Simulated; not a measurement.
**HfBr3: a trial structure relaxed**

Where does this trial cell of HfBr3 go when cell and atoms are let free?

Method: DFT PBE, scalar-relativistic, plane waves, PAW.

### Step 1. The system as given

The structure is tetragonal, space group P4/mmm (No. 123). The conventional cell has a = 3.981 Å, b = 3.981 Å, c = 8.845 Å, α = 90.00°, β = 90.00°, γ = 90.00°. Around Hf (site symmetry 4/mmm) lie 4 Br at 1.99 Å. Br (site symmetry 4/mmm) has 4 Br at 3.98 Å and 2 Hf at 4.42 Å as nearest neighbours. Br (site symmetry mmm) has 2 Hf at 1.99 Å as nearest neighbours.

Structure file:

```xyz
4
Lattice="3.9813 0.0000 0.0000 0.0000 3.9813 0.0000 0.0000 0.0000 8.8454" Properties=species:S:1:pos:R:3 pbc="T T T"
Hf    0.0000    0.0000    0.0000
Br    0.0000    0.0000    4.4227
Br    0.0000    1.9907    0.0000
Br    1.9907    0.0000    0.0000
```

Recipe of the guess: random cell by space group and Wyckoff sites (P4/mmm, No. 123). The dimensions are guesses.

### Step 2. A first look at the guess

input.yaml

```yaml
crystal:
  lattice:
    - [3.98134988, 0.0, 0.0]
    - [0.0, 3.98134988, 0.0]
    - [0.0, 0.0, 8.84538031]
  atoms:
    - { symbol: Hf, position: [0.0, 0.0, 0.0] }
    - { symbol: Br, position: [0.0, 0.0, 0.5] }
    - { symbol: Br, position: [0.0, 0.5, 0.0] }
    - { symbol: Br, position: [0.5, 0.0, 0.0] }
basis:
  ecutwfc: 420
kpoints:
  mp_grid: { grid: [4, 4, 2] }
hamiltonian:
  xc: pbe
scf:
  occupations: { method: gaussian, width: 0.1 }
  lower_state_search: "off"
output:
  forces: true
  stress: true
  eigenvalues: true
```

Launch:

```console
$ dft run input.yaml --threads 1 --pin off --max-ram 2560MiB --backend cpu --events-out ev --progress --plain --runs-dir out
```

Standard output, cut to the lines that bear on the results:

```text
[...]
SCF converged after 13 iterations
Free energy (F): -24055.197436 eV
[...]
E sigma→0 (E₀):  -24055.184586 eV
Entropy (-TS):   -0.025699 eV (-6.425 meV/atom)
Fermi energy:    4.481527 eV
[...]
--- Forces (eV/Å), atoms counted from 1 ---
  atom   1  Hf     0.00000000     0.00000000     0.00000000
  atom   2  Br    -0.00000000    -0.00000000     0.00000000
  atom   3  Br     0.00000000     0.00000000     0.00000000
  atom   4  Br    -0.00000000    -0.00000000     0.00000000
[...]
--- Stress (GPa, compression-positive) ---
       93.486817       0.000000       0.000000
        0.000000      93.486817       0.000000
        0.000000       0.000000      -5.146516
  P = ⅓ Tr σ = 60.6090 GPa (606.090 kbar)
--- Band table (eV; the first three rows and the last of 12) ---
[...]
```

It took 15 s on 1 thread of Intel Xeon at 2.50GHz (Skylake/Cascade Lake), shared host; peak memory 0.4 GiB.

Read-out: pressure 60.6 GPa, largest force 0.00 eV/Å, gap on this mesh none (metal). A guess like this is first relaxed loosely on the coarse mesh.

(Continued in part 2 of 3.)
